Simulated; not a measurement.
# WBr4: a trial structure relaxed, part 2 of 4

Where does this trial cell of WBr4 go when cell and atoms are let free?

DFT PBE, scalar-relativistic, plane waves, PAW. Earlier steps stand in the parts before.

## 3. Coarse relaxation

input.yaml

```yaml
crystal:
  lattice:
    - [3.44398869, 1.9883878, 4.14756374]
    - [-3.44398869, 1.9883878, 4.14756374]
    - [0.0, -3.97677559, 4.14756374]
  atoms:
    - { symbol: W, position: [0.36345644, 0.36345644, 0.36345644] }
    - { symbol: Br, position: [0.94463271, 0.94463271, 0.94463271] }
    - { symbol: Br, position: [0.30299778, 0.80687562, 0.30299778] }
    - { symbol: Br, position: [0.30299778, 0.30299778, 0.80687562] }
    - { symbol: Br, position: [0.80687562, 0.30299778, 0.30299778] }
basis:
  ecutwfc: 420
kpoints:
  mp_grid: { grid: [3, 3, 3] }
hamiltonian:
  xc: pbe
scf:
  occupations: { method: gaussian, width: 0.1 }
  lower_state_search: "off"
output:
  forces: true
  stress: true
  eigenvalues: true
  populations: true
magnetization:
  spin_polarized: true
relax:
  adjacent_minimum: "off"
  f_tol: 0.04
  max_steps: 70
  cell: { stress_tol: 0.4 }
```

On the command line:

```console
$ dft run input.yaml --threads 1 --pin off --max-ram 2560MiB --backend cpu --events-out ev --progress --plain --runs-dir out
```

The log of the run:

```text
Warning: RAYON_NUM_THREADS=1 ignored (pool sized by the plan → 1); use --threads N
band count auto-derived: 28 (N_el = 42.0; filled up to band 21; 26 by the electrons, moments and atoms)
Engine: dft, aarch64-unknown-linux-gnu
Pseudopotentials: kind: paw
Pseudopotential: W, paw, valence charge 14, recommended cutoff 420 eV (normal), W.paw
Pseudopotential: Br, paw, valence charge 7, recommended cutoff 420 eV (normal), Br.paw
Functional definition: PBE
  parameter kappa = 0.804
  parameter beta = 0.06672455060314922
  exchange = pbe_x(kappa = kappa, mu = beta*pi^2/3)
  correlation = pbe_c(beta = beta)
Crystal: 5 atoms, lattice volume = 170.415 Å³
Basis set: ecut = 420 eV, 3331 PW (Γ), exchange–correlation on 80×80×80 points (8 copies of the dense FFT grid, shifted against one another)
Bands: 28, of which v1, the nominal top of the filled ones, is band 21 counted from 1 (20 counted from 0)
Symmetry: 6 space group operations
Space group: R3m (ITA 160), of the structure as read, at distance tolerance 5.5e-5 Å
k-points: 6 of 27 (time reversal used)
Non-local potential: W, projectors of the file, l = 0: 3, l = 1: 2, l = 2: 2, l = 3: 1
Non-local potential: Br, projectors of the file, l = 0: 2, l = 1: 2, l = 2: 2
PAW form: soft (Blöchl's): semilocal exchange-correlation on the pseudo side does not see the compensation charge
PAW one-centre angular grid: W, 590 points (default); XC on 64 Gauss nodes
PAW one-centre angular grid: Br, 110 points (default); XC on 64 Gauss nodes
Initial density: superposition of atomic densities (chi_scale 0.1, normalization cell, long waves kept (reshape's long-wave potential 0.01 eV rms))
Initial wavefunctions: pseudopotential atomic-orbital guess
Functional: x = pbe(κ = 0.804, μ = 0.2195149727645171), c = pbe(β = 0.06672455060314922)
SCF iter   1: F=—  HF=-21515.619204 eV  |F-HF|=—  |Δ(HF+E_count)|=         —  Δρ=1.69e-2 (↑1.69e-2 ↓1.69e-2)  dr2=4.22e0  dr2_m=0.00e0  M=0.000 μB ∫|m|=0.000 μB  β_m=0.30  ethr=3.10e-3  ⟨swp⟩=7.3  Hψ=856  notcnv=0
preconditioner: auto → Kerker (q_TF=auto, 2.160 Å⁻¹)  [metal: Δε(μ)=0.080 eV  Ē_g=8.443 eV  σ=0.100 eV  W_gap=0.43  n_scr=20 (ndim 8)  ℏωp=16.6 eV  f_vac=0.109  D(μ)=13.37/eV (n_scr^D=160)]
spin=Collinear: Kerker preconditioning applied to the charge; magnetization (m = ρ↑ − ρ↓) channel mixes plain (no charge-response kernel on spin).
SCF iter   2: F=—  HF=-21515.080097 eV  |F-HF|=—  |Δ(HF+E_count)|=   5.39e-1  Δρ=9.94e-3 (↑9.94e-3 ↓9.94e-3)  dr2=1.55e0  dr2_m=0.00e0  M=0.000 μB ∫|m|=0.000 μB  β_m=0.44  ethr=3.10e-3  ⟨swp⟩=2.0  Hψ=245  notcnv=0  defer=4
SCF iter   3: F=—  HF=-21510.367125 eV  |F-HF|=—  |Δ(HF+E_count)|=    4.71e0  Δρ=5.75e-2 (↑5.75e-2 ↓4.60e-2)  dr2=1.53e1  dr2_m=3.31e0  M=7.141 μB ∫|m|=7.153 μB  ethr=3.10e-3  ⟨swp⟩=3.0  Hψ=270  notcnv=0  defer=4
Mixer restart at iter 3: flushing history
SCF iter   4: F=—  HF=-21514.352509 eV  |F-HF|=—  |Δ(HF+E_count)|=         —  Δρ=1.92e-2 (↑1.92e-2 ↓1.71e-2)  dr2=3.83e0  dr2_m=2.40e-1  M=4.891 μB ∫|m|=5.001 μB  β_m=0.44  ethr=3.10e-3  ⟨swp⟩=4.3  Hψ=973  notcnv=0  defer=6
SCF iter   5: F=—  HF=-21514.685627 eV  |F-HF|=—  |Δ(HF+E_count)|=   3.33e-1  Δρ=2.75e-2 (↑2.64e-2 ↓2.75e-2)  dr2=3.24e0  dr2_m=9.24e-1  M=2.002 μB ∫|m|=2.370 μB  β_m=0.38  ethr=3.10e-3  ⟨swp⟩=2.2  Hψ=517  notcnv=0  defer=12
SCF iter   6: F=—  HF=-21514.676288 eV  |F-HF|=—  |Δ(HF+E_count)|=   9.34e-3  Δρ=1.88e-2 (↑1.69e-2 ↓1.88e-2)  dr2=7.93e-1  dr2_m=4.52e-1  M=2.286 μB ∫|m|=2.581 μB  β_m=0.14  ethr=3.10e-3  ⟨swp⟩=2.0  Hψ=450  notcnv=0  defer=13
SCF iter   7: F=—  HF=-21514.740363 eV  |F-HF|=—  |Δ(HF+E_count)|=   6.41e-2  Δρ=1.20e-2 (↑1.12e-2 ↓1.20e-2)  dr2=1.11e-1  dr2_m=1.92e-1  M=2.767 μB ∫|m|=2.981 μB  β_m=0.22  ethr=1.89e-3  ⟨swp⟩=1.0  Hψ=321  notcnv=0  defer=15
SCF iter   8: F=—  HF=-21514.927323 eV  |F-HF|=—  |Δ(HF+E_count)|=   1.87e-1  Δρ=8.70e-3 (↑8.62e-3 ↓8.70e-3)  dr2=9.92e-2  dr2_m=1.05e-1  M=2.207 μB ∫|m|=2.494 μB  β_m=0.37  ethr=2.64e-4  ⟨swp⟩=2.6  Hψ=706  notcnv=0  defer=14
SCF iter   9: F=—  HF=-21515.143378 eV  |F-HF|=—  |Δ(HF+E_count)|=   2.16e-1  Δρ=1.19e-2 (↑1.19e-2 ↓6.10e-3)  dr2=1.32e0  dr2_m=4.13e-2  M=2.000 μB ∫|m|=2.907 μB  β_m=0.34  ethr=2.36e-4  ⟨swp⟩=2.0  Hψ=560  notcnv=0  defer=14  recentre
SCF iter  10: F=—  HF=-21515.053620 eV  |F-HF|=—  |Δ(HF+E_count)|=   8.98e-2  Δρ=4.65e-3 (↑3.15e-3 ↓4.65e-3)  dr2=3.97e-2  dr2_m=1.59e-2  M=2.000 μB ∫|m|=2.588 μB  β_m=0.58  ethr=2.36e-4  ⟨swp⟩=2.0  Hψ=562  notcnv=0  defer=14
SCF iter  11: F=—  HF=-21515.078616 eV  |F-HF|=—  |Δ(HF+E_count)|=   2.50e-2  Δρ=3.03e-3 (↑3.03e-3 ↓2.12e-3)  dr2=8.95e-2  dr2_m=5.06e-3  M=2.000 μB ∫|m|=2.604 μB  β_m=0.75  ethr=9.44e-5  ⟨swp⟩=2.0  Hψ=552  notcnv=0  defer=14
SCF iter  12: F=—  HF=-21515.086701 eV  |F-HF|=—  |Δ(HF+E_count)|=   8.08e-3  Δρ=2.94e-3 (↑2.94e-3 ↓1.28e-3)  dr2=9.52e-2  dr2_m=2.48e-3  M=2.000 μB ∫|m|=2.628 μB  β_m=0.87  ethr=9.44e-5  ⟨swp⟩=1.0  Hψ=322  notcnv=0  defer=14
SCF iter  13: F=—  HF=-21515.085347 eV  |F-HF|=—  |Δ(HF+E_count)|=   1.35e-3  Δρ=2.17e-3 (↑2.17e-3 ↓9.14e-4)  dr2=5.68e-2  dr2_m=1.04e-3  M=2.000 μB ∫|m|=2.664 μB  β_m=0.79  ethr=9.44e-5  ⟨swp⟩=1.0  Hψ=322  notcnv=0  defer=14
SCF iter  14: F=—  HF=-21515.080252 eV  |F-HF|=—  |Δ(HF+E_count)|=   5.10e-3  Δρ=5.53e-4 (↑5.05e-4 ↓5.53e-4)  dr2=1.30e-4  dr2_m=4.14e-4  M=2.000 μB ∫|m|=2.750 μB  β_m=0.89  ethr=9.44e-5  ⟨swp⟩=1.5  Hψ=347  notcnv=0  defer=14
SCF iter  15: F=—  HF=-21515.081453 eV  |F-HF|=—  |Δ(HF+E_count)|=   1.20e-3  Δρ=6.42e-4 (↑6.42e-4 ↓1.02e-4)  dr2=3.12e-3  dr2_m=1.30e-4  M=2.000 μB ∫|m|=2.816 μB  β_m=0.89  ethr=3.09e-7  ⟨swp⟩=3.2  Hψ=788  notcnv=0  defer=14
SCF iter  16: F=—  HF=-21515.081133 eV  |F-HF|=—  |Δ(HF+E_count)|=   3.20e-4  Δρ=3.70e-4 (↑3.70e-4 ↓2.51e-4)  dr2=1.49e-3  dr2_m=7.02e-5  M=2.000 μB ∫|m|=2.837 μB  β_m=0.85  ethr=3.09e-7  ⟨swp⟩=2.5  Hψ=595  notcnv=0  defer=14
SCF iter  17: F=—  HF=-21515.081232 eV  |F-HF|=—  |Δ(HF+E_count)|=   9.90e-5  Δρ=3.90e-5 (↑3.90e-5 ↓2.16e-5)  dr2=6.43e-6  dr2_m=5.31e-7  M=2.000 μB ∫|m|=2.802 μB  β_m=0.92  ethr=3.09e-7  ⟨swp⟩=2.5  Hψ=542  notcnv=0  defer=14
SCF iter  18: F=—  HF=-21515.081242 eV  |F-HF|=—  |Δ(HF+E_count)|=   9.49e-6  Δρ=3.11e-5 (↑3.11e-5 ↓1.10e-5)  dr2=9.22e-6  dr2_m=1.91e-7  M=2.000 μB ∫|m|=2.804 μB  β_m=0.92  ethr=1.53e-8  ⟨swp⟩=2.0  Hψ=493  notcnv=0  defer=14
SCF iter  19: F=—  HF=-21515.081241 eV  |F-HF|=—  |Δ(HF+E_count)|=   5.12e-7  Δρ=3.76e-6 (↑3.35e-6 ↓3.76e-6)  dr2=2.24e-7  dr2_m=5.79e-9  M=2.000 μB ∫|m|=2.803 μB  β_m=0.96  ethr=1.53e-8  ⟨swp⟩=1.2  Hψ=325  notcnv=0  defer=14
SCF iter  20: F=—  HF=-21515.081241 eV  |F-HF|=—  |Δ(HF+E_count)|=   1.43e-7  Δρ=4.04e-6 (↑4.04e-6 ↓1.40e-6)  dr2=1.33e-7  dr2_m=3.58e-9  M=2.000 μB ∫|m|=2.802 μB  β_m=0.95  ethr=2.38e-10  ⟨swp⟩=10.0  Hψ=1566  notcnv=0
SCF iter  21: F=-21515.081241 eV  HF=-21515.081241 eV  |F-HF|=4.00e-11  |Δ(HF+E_count)|=   2.92e-9  Δρ=6.04e-7 (↑5.39e-7 ↓6.04e-7)  dr2=4.77e-9  dr2_m=9.25e-11  M=2.000 μB ∫|m|=2.802 μB  ethr=2.38e-10  ⟨swp⟩=3.8  Hψ=924  notcnv=0
SCF 1 converged in 21 iterations: F = -21515.081241 eV  dr2 = 4.77e-9
relax step   1: F+E_penalty+E_count = -21515.08124124 eV  Δ(F+E_penalty+E_count) = +0.000e0 eV  max|allowed force component| = 1.788e0 eV/Å  Δτ_max = 0.0000 Å  P = +0.695 GPa  Ω = 170.415 Å³  (21 SCF iters, dr2 threshold 1.00e-7 eV, accepted)
[... from here on, the SCF cycles and remarks between the steps are left out ...]
relax step   2: F+E_penalty+E_count = -21515.62969508 eV  Δ(F+E_penalty+E_count) = -5.485e-1 eV  max|allowed force component| = 1.333e0 eV/Å  Δτ_max = 0.1948 Å  P = +0.689 GPa  Ω = 175.723 Å³  energy of the carried Pulay correction = -4.491e-4 eV  (11 SCF iters, dr2 threshold 5.00e-7 eV, accepted)
relax step   3: F+E_penalty+E_count = -21515.93792081 eV  Δ(F+E_penalty+E_count) = -3.082e-1 eV  max|allowed force component| = 4.342e-1 eV/Å  Δτ_max = 0.1948 Å  P = +2.008 GPa  Ω = 182.062 Å³  energy of the carried Pulay correction = -9.678e-4 eV  (9 SCF iters, dr2 threshold 5.00e-7 eV, accepted)
relax step   4: F+E_penalty+E_count = -21516.19549956 eV  Δ(F+E_penalty+E_count) = -2.576e-1 eV  max|allowed force component| = 5.999e-1 eV/Å  Δτ_max = 0.1911 Å  P = +0.595 GPa  Ω = 192.428 Å³  energy of the carried Pulay correction = -1.777e-3 eV  (9 SCF iters, dr2 threshold 5.00e-7 eV, accepted)
relax step   5: F+E_penalty+E_count = -21516.38641818 eV  Δ(F+E_penalty+E_count) = -1.909e-1 eV  max|allowed force component| = 5.479e-1 eV/Å  Δτ_max = 0.1145 Å  P = -0.031 GPa  Ω = 210.148 Å³  energy of the carried Pulay correction = -3.059e-3 eV  (8 SCF iters, dr2 threshold 5.00e-7 eV, accepted)
relax step   6: F+E_penalty+E_count = -21516.47042488 eV  Δ(F+E_penalty+E_count) = -8.401e-2 eV  max|allowed force component| = 6.183e-1 eV/Å  Δτ_max = 0.1948 Å  P = -1.001 GPa  Ω = 220.028 Å³  energy of the carried Pulay correction = -3.724e-3 eV  (12 SCF iters, dr2 threshold 5.00e-7 eV, accepted)
relax step   7: F+E_penalty+E_count = -21516.54275011 eV  Δ(F+E_penalty+E_count) = -7.233e-2 eV  max|allowed force component| = 1.140e-1 eV/Å  Δτ_max = 0.2000 Å  P = +0.140 GPa  Ω = 220.279 Å³  energy of the carried Pulay correction = -3.741e-3 eV  (8 SCF iters, dr2 threshold 5.00e-7 eV, accepted)
relax step   8: F+E_penalty+E_count = -21516.55516682 eV  Δ(F+E_penalty+E_count) = -1.242e-2 eV  max|allowed force component| = 3.288e-2 eV/Å  Δτ_max = 0.0537 Å  P = +0.013 GPa  Ω = 213.915 Å³  energy of the carried Pulay correction = -3.317e-3 eV  (7 SCF iters, dr2 threshold 5.00e-7 eV, accepted)
relax step   9: F+E_penalty+E_count = -21516.57493472 eV  Δ(F+E_penalty+E_count) = -1.977e-2 eV  max|allowed force component| = 8.227e-2 eV/Å  Δτ_max = 0.1035 Å  P = +0.001 GPa  Ω = 204.216 Å³  energy of the carried Pulay correction = -2.643e-3 eV  (10 SCF iters, accepted)
relax step  10: F+E_penalty+E_count = -21516.61442732 eV  Δ(F+E_penalty+E_count) = -3.949e-2 eV  max|allowed force component| = 2.007e-1 eV/Å  Δτ_max = 0.1306 Å  P = +0.002 GPa  Ω = 194.132 Å³  energy of the carried Pulay correction = -1.906e-3 eV  (8 SCF iters, dr2 threshold 4.23e-7 eV, accepted)
relax step  11: F+E_penalty+E_count = -21516.71573406 eV  Δ(F+E_penalty+E_count) = -1.013e-1 eV  max|allowed force component| = 4.974e-1 eV/Å  Δτ_max = 0.1639 Å  P = -0.137 GPa  Ω = 183.872 Å³  energy of the carried Pulay correction = -1.112e-3 eV  (8 SCF iters, dr2 threshold 5.00e-7 eV, accepted)
relax step  12: F+E_penalty+E_count = -21516.98262467 eV  Δ(F+E_penalty+E_count) = -2.669e-1 eV  max|allowed force component| = 1.182e0 eV/Å  Δτ_max = 0.1873 Å  P = -0.311 GPa  Ω = 173.451 Å³  energy of the carried Pulay correction = -2.585e-4 eV  (8 SCF iters, dr2 threshold 5.00e-7 eV, accepted)
relax step  13: F+E_penalty+E_count = -21517.49055458 eV  Δ(F+E_penalty+E_count) = -5.079e-1 eV  max|allowed force component| = 2.224e0 eV/Å  Δτ_max = 0.1947 Å  P = -0.393 GPa  Ω = 166.465 Å³  energy of the carried Pulay correction = +3.433e-4 eV  (8 SCF iters, dr2 threshold 5.00e-7 eV, accepted)
relax step  14: F+E_penalty+E_count = -21518.19388217 eV  Δ(F+E_penalty+E_count) = -7.033e-1 eV  max|allowed force component| = 2.171e0 eV/Å  Δτ_max = 0.1952 Å  P = -0.185 GPa  Ω = 160.086 Å³  energy of the carried Pulay correction = +9.152e-4 eV  (8 SCF iters, dr2 threshold 5.00e-7 eV, accepted)
relax step  15: F+E_penalty+E_count = -21518.51547573 eV  Δ(F+E_penalty+E_count) = -3.216e-1 eV  max|allowed force component| = 2.596e-1 eV/Å  Δτ_max = 0.1950 Å  P = +2.358 GPa  Ω = 159.682 Å³  energy of the carried Pulay correction = +9.522e-4 eV  (8 SCF iters, dr2 threshold 5.00e-7 eV, accepted)
relax step  16: F+E_penalty+E_count = -21518.77736474 eV  Δ(F+E_penalty+E_count) = -2.619e-1 eV  max|allowed force component| = 1.568e-1 eV/Å  Δτ_max = 0.1737 Å  P = +1.430 GPa  Ω = 167.272 Å³  energy of the carried Pulay correction = +2.725e-4 eV  (8 SCF iters, dr2 threshold 5.00e-7 eV, accepted)
relax step  17: F+E_penalty+E_count = -21518.90636441 eV  Δ(F+E_penalty+E_count) = -1.290e-1 eV  max|allowed force component| = 2.635e-1 eV/Å  Δτ_max = 0.1257 Å  P = +1.720 GPa  Ω = 175.613 Å³  energy of the carried Pulay correction = -4.399e-4 eV  (8 SCF iters, dr2 threshold 5.00e-7 eV, accepted)
relax step  18: F+E_penalty+E_count = -21518.99945454 eV  Δ(F+E_penalty+E_count) = -9.309e-2 eV  max|allowed force component| = 1.300e-1 eV/Å  Δτ_max = 0.1815 Å  P = +0.576 GPa  Ω = 190.511 Å³  energy of the carried Pulay correction = -1.631e-3 eV  (7 SCF iters, dr2 threshold 5.00e-7 eV, accepted)
relax step  19: F+E_penalty+E_count = -21519.03501500 eV  Δ(F+E_penalty+E_count) = -3.556e-2 eV  max|allowed force component| = 7.227e-2 eV/Å  Δτ_max = 0.1516 Å  P = +0.311 GPa  Ω = 202.474 Å³  energy of the carried Pulay correction = -2.519e-3 eV  (7 SCF iters, dr2 threshold 5.00e-7 eV, accepted)
relax step  20: F+E_penalty+E_count = -21519.06011777 eV  Δ(F+E_penalty+E_count) = -2.510e-2 eV  max|allowed force component| = 2.302e-2 eV/Å  Δτ_max = 0.1803 Å  P = +0.130 GPa  Ω = 211.602 Å³  energy of the carried Pulay correction = -3.159e-3 eV  (7 SCF iters, dr2 threshold 4.35e-7 eV, accepted)
relax step  21: F+E_penalty+E_count = -21519.06361272 eV  Δ(F+E_penalty+E_count) = -3.495e-3 eV  max|allowed force component| = 5.585e-1 eV/Å  Δτ_max = 0.1959 Å  P = +0.656 GPa  Ω = 221.683 Å³  energy of the carried Pulay correction = -3.832e-3 eV  (8 SCF iters, accepted)
relax step  22: F+E_penalty+E_count = -21519.07985316 eV  Δ(F+E_penalty+E_count) = -1.624e-2 eV  max|allowed force component| = 2.337e-1 eV/Å  Δτ_max = 0.1176 Å  P = +0.123 GPa  Ω = 230.724 Å³  energy of the carried Pulay correction = -4.408e-3 eV  (7 SCF iters, dr2 threshold 5.00e-7 eV, accepted)
relax step  23: F+E_penalty+E_count = -21519.09187991 eV  Δ(F+E_penalty+E_count) = -1.203e-2 eV  max|allowed force component| = 6.787e-2 eV/Å  Δτ_max = 0.0605 Å  P = +0.012 GPa  Ω = 238.585 Å³  energy of the carried Pulay correction = -4.888e-3 eV  (7 SCF iters, dr2 threshold 5.00e-7 eV, accepted)
relax step  24: F+E_penalty+E_count = -21519.08781401 eV  Δ(F+E_penalty+E_count) = +4.066e-3 eV  max|allowed force component| = 4.769e-1 eV/Å  Δτ_max = 0.1428 Å  P = +0.223 GPa  Ω = 247.198 Å³  energy of the carried Pulay correction = -5.394e-3 eV  (8 SCF iters, dr2 threshold 2.88e-7 eV, rejected (line search))
relax step  25: F+E_penalty+E_count = -21519.09458133 eV  Δ(F+E_penalty+E_count) = -2.701e-3 eV  max|allowed force component| = 1.685e-2 eV/Å  Δτ_max = 0.0618 Å  P = +0.007 GPa  Ω = 242.775 Å³  energy of the carried Pulay correction = -5.137e-3 eV  (8 SCF iters, accepted)
relax step  26: F+E_penalty+E_count = -21519.09509754 eV  Δ(F+E_penalty+E_count) = -5.162e-4 eV  max|allowed force component| = 4.976e-2 eV/Å  Δτ_max = 0.0565 Å  P = +0.035 GPa  Ω = 246.689 Å³  energy of the carried Pulay correction = -5.365e-3 eV  (8 SCF iters, accepted)
relax step  27: F+E_penalty+E_count = -21519.09523334 eV  Δ(F+E_penalty+E_count) = -1.358e-4 eV  max|allowed force component| = 1.138e-2 eV/Å  Δτ_max = 0.0073 Å  P = -0.016 GPa  Ω = 245.909 Å³  energy of the carried Pulay correction = -5.320e-3 eV  (6 SCF iters, dr2 threshold 1.55e-7 eV, accepted)
relax step  28: F+E_penalty+E_count = -21519.12642935 eV  Δ(F+E_penalty+E_count) = -3.120e-2 eV  max|allowed force component| = 1.379e-2 eV/Å  Δτ_max = 0.0000 Å  P = +0.225 GPa  Ω = 245.909 Å³  stress off target by 2.81e-1 GPa  SCF on the basis re-selected at this cell (its energy is not comparable with the rows above)  (6 SCF iters)
basis re-selected at this cell: Δ(F+E_penalty+E_count) = -3.120e-2 eV, ΔP = +0.241 GPa vs the last step (what re-selecting the basis moved, of the pressure what is left beyond the Pulay correction that the steps carried, after the strain that the cell walked since its last selection, with what the two solves' SCF thresholds leave and, on support functions, any second-order correction that the steps lacked; it is no measure of the basis error at this ecutwfc). The dense FFT grid was sized anew with the basis: this SCF ran on 45×45×45 points, the steps before it on 40×40×40, so part of this shift can come from that change (see relax.cell in the input reference). This SCF's stress stands 2.81e-1 GPa from its target on what of the cell is left free (relax.cell.stress_tol is 4.00e-1 GPa) and its largest allowed force component is 1.38e-2 eV/Å (relax.f_tol is 4.00e-2 eV/Å): within both
SCF converged after 6 iterations
Magnetization: 2.0000 μB (22.0000 up, 20.0000 down)
Absolute magnetization: 2.1567 μB (∫|ρ↑−ρ↓|, with the PAW one-centre terms)
Spin contamination: 0.0090 ħ² per cell (⟨S²⟩ above its minimum at these occupations)
Per-site moments (μB) at R_I (Å): [(1.0919813518859096, 0.985061782338793), (0.04763917386032288, 0.985061782338793), (0.04596227402954399, 0.9866035269226305), (0.045962274029543775, 0.9866035269226305), (0.04596227402954381, 0.9866035269226305)]
Free energy (F): -21519.126429 eV
Harris-Foulkes:  -21519.126429 eV  (|F-HF|=2.91e-11)
Internal energy: -21519.126429 eV  (E = F + TS)
E sigma→0 (E₀):  -21519.126429 eV
Fermi energy:    1.953592 eV
--- Per-component energies (eV) ---
  E_band       = -541.514177
  E_kinetic    = 977.639370
  E_local      = -3618.100248  (includes V_loc(G=0)·N_el)
  E_nonlocal   = 284.522283
  E_hartree    = 1316.041236
  E_xc         = -1318.817240
  E_vxc        = -644.725418  (∫ρ·V_xc dr)
  E_paw        = -17550.436149  (= ΣΔE_a)
  E_vpaw       = -172.931426  (= ΣTr[D̂ρ^β])
  E_aug_tail   = -0.000065  (compensation charges beyond the density's cutoff)
  E_ewald      = -1609.975616
  E_smearing   = -0.000000  (= −TS)
  E_closure    = -0.000000  (closes the sum)
  Σ components = -21519.126429   (vs F -21519.126429, Δ=0.00e0)
--- Forces (eV/Å), atoms counted from 1 ---
  atom   1  W      0.00000000     0.00000000     0.00404690
  atom   2  Br     0.00000000    -0.00000000    -0.01379231
  atom   3  Br     0.01017728    -0.00587586     0.00324756
  atom   4  Br     0.00000000     0.01175171     0.00324756
  atom   5  Br    -0.01017728    -0.00587586     0.00324756
  max |Σ_I F_I| component: 2.74e-6 eV/Å
--- Stress (GPa, compression-positive) ---
        0.281225      -0.000000       0.000000
       -0.000000       0.281225      -0.000000
        0.000000      -0.000000       0.114018
  P = ⅓ Tr σ = 0.2255 GPa (2.255 kbar)
--- Band table (eV; the first three rows and the last of 12) ---
  k-point 0 ↑: bands = ["-73.8232", "-38.2180", "-38.2180", "-38.2173", "-14.3699", "-13.9829", "-13.9829", "-13.9627", "-4.2995", "-3.3041", "-3.1841", "-3.1841", "-3.0866", "-3.0866", "-2.0869", "-1.8860", "-1.8860", "-1.4034", "-1.4034", "-1.1936", "1.1683", "1.1683", "2.4714", "2.7814", "2.7814", "4.0405", "6.9206", "6.9937"]
[... 3 lines left out ...]
--- Relaxed structure (27 steps of the walk, 26 accepted, 1 SCFs on fresh bases) ---
  F+E_penalty+E_count = -21519.12642935 eV   max|allowed force component| = 1.379e-2 eV/Å   (the final SCF, on the basis selected at the relaxed cell)
  cell:  # Å, volume = 245.9089 Å³
    - [3.9610209376604675, 2.286896506442145, 4.5244863507559465]
    - [-3.9610209376604675, 2.286896506442145, 4.5244863507559465]
    - [5.385997388565671e-34, -4.5737930074299, 4.524486353512862]
  atoms:
    - { symbol: W, position: [0.5438326513754803, 0.5438326513754803, 0.5438326513754803] }
    - { symbol: Br, position: [0.7197663285291706, 0.7197663285291706, 0.7197663285291706] }
    - { symbol: Br, position: [0.3212065753547181, 0.8149481993859121, 0.3212065753547182] }
    - { symbol: Br, position: [0.3212065753547183, 0.3212065753547183, 0.8149481993859125] }
    - { symbol: Br, position: [0.8149481993859121, 0.3212065753547181, 0.3212065753547182] }
--- Löwdin populations: 5 sites ---
  site symbol       q [e]    m [muB]
     0      W     13.2044     1.6126
     1     Br      7.1356     0.0881
     2     Br      7.1482     0.0855
     3     Br      7.1482     0.0855
     4     Br      7.1482     0.0855
  spilling = 0.005129 (of n_electrons = 42.000000)
```

Run time: 3.3 min. Hardware: 1 thread of Arm Neoverse V2, shared host; peak memory 0.44 GiB.

The steps of the relaxation:

```csv
step,energy from step 1 (eV/cell),largest force component (eV/Å),pressure (GPa),volume (Å³)
1,0.0000,1.7881,0.69,170.41
2,-0.5485,1.3329,0.69,175.72
3,-0.8567,0.4342,2.01,182.06
4,-1.1143,0.5999,0.60,192.43
5,-1.3052,0.5479,-0.03,210.15
6,-1.3892,0.6183,-1.00,220.03
7,-1.4615,0.1140,0.14,220.28
8,-1.4739,0.0329,0.01,213.92
9,-1.4937,0.0823,0.00,204.22
10,-1.5332,0.2007,0.00,194.13
11,-1.6345,0.4974,-0.14,183.87
12,-1.9014,1.1817,-0.31,173.45
13,-2.4093,2.2237,-0.39,166.47
14,-3.1126,2.1705,-0.18,160.09
15,-3.4342,0.2596,2.36,159.68
16,-3.6961,0.1568,1.43,167.27
17,-3.8251,0.2635,1.72,175.61
18,-3.9182,0.1300,0.58,190.51
19,-3.9538,0.0723,0.31,202.47
20,-3.9789,0.0230,0.13,211.60
21,-3.9824,0.5585,0.66,221.68
22,-3.9986,0.2337,0.12,230.72
23,-4.0106,0.0679,0.01,238.58
24,-4.0066,0.4769,0.22,247.20
25,-4.0133,0.0168,0.01,242.78
26,-4.0139,0.0498,0.04,246.69
27,-4.0140,0.0114,-0.02,245.91
28,-4.0452,0.0138,0.23,245.91
```

Step 1 is the start. Step 28 repeats the geometry before it on a plane-wave basis chosen anew for that cell, so its energy need not be comparable with the rows above. Step 24 was tried and not accepted.

Lengths and angles in the start's conventional setting:

|  | before | after | change |
| --- | --- | --- | --- |
| a (Å) | 6.888 | 7.922 | +15.0 % |
| b (Å) | 6.888 | 7.922 | +15.0 % |
| c (Å) | 12.443 | 13.573 | +9.1 % |
| volume (Å³/atom) | 34.08 | 49.18 | +44.3 % |
| shortest distance (Å) | 2.409 | 2.388 | -0.9 % |
| space group (0.01 Å) | R3m | R3m | same |

The end holds layers, chains or molecules that no bond joins, and this functional has no dispersion term, so the space between them comes out too large.

The run keeps the 6 symmetry operations of the start, so it could not have lowered the symmetry.

Per atom:

```csv
atom,moment in the atom's sphere (μB),Löwdin electrons
W1,1.09,13.20
Br2,0.05,7.14
Br3,0.05,7.15
Br4,0.05,7.15
Br5,0.05,7.15
```

The Löwdin counts miss 0.22 of the 42 electrons, which the atomic orbitals do not span, so they are no charges.

(Part 2 of 4 ends here.)
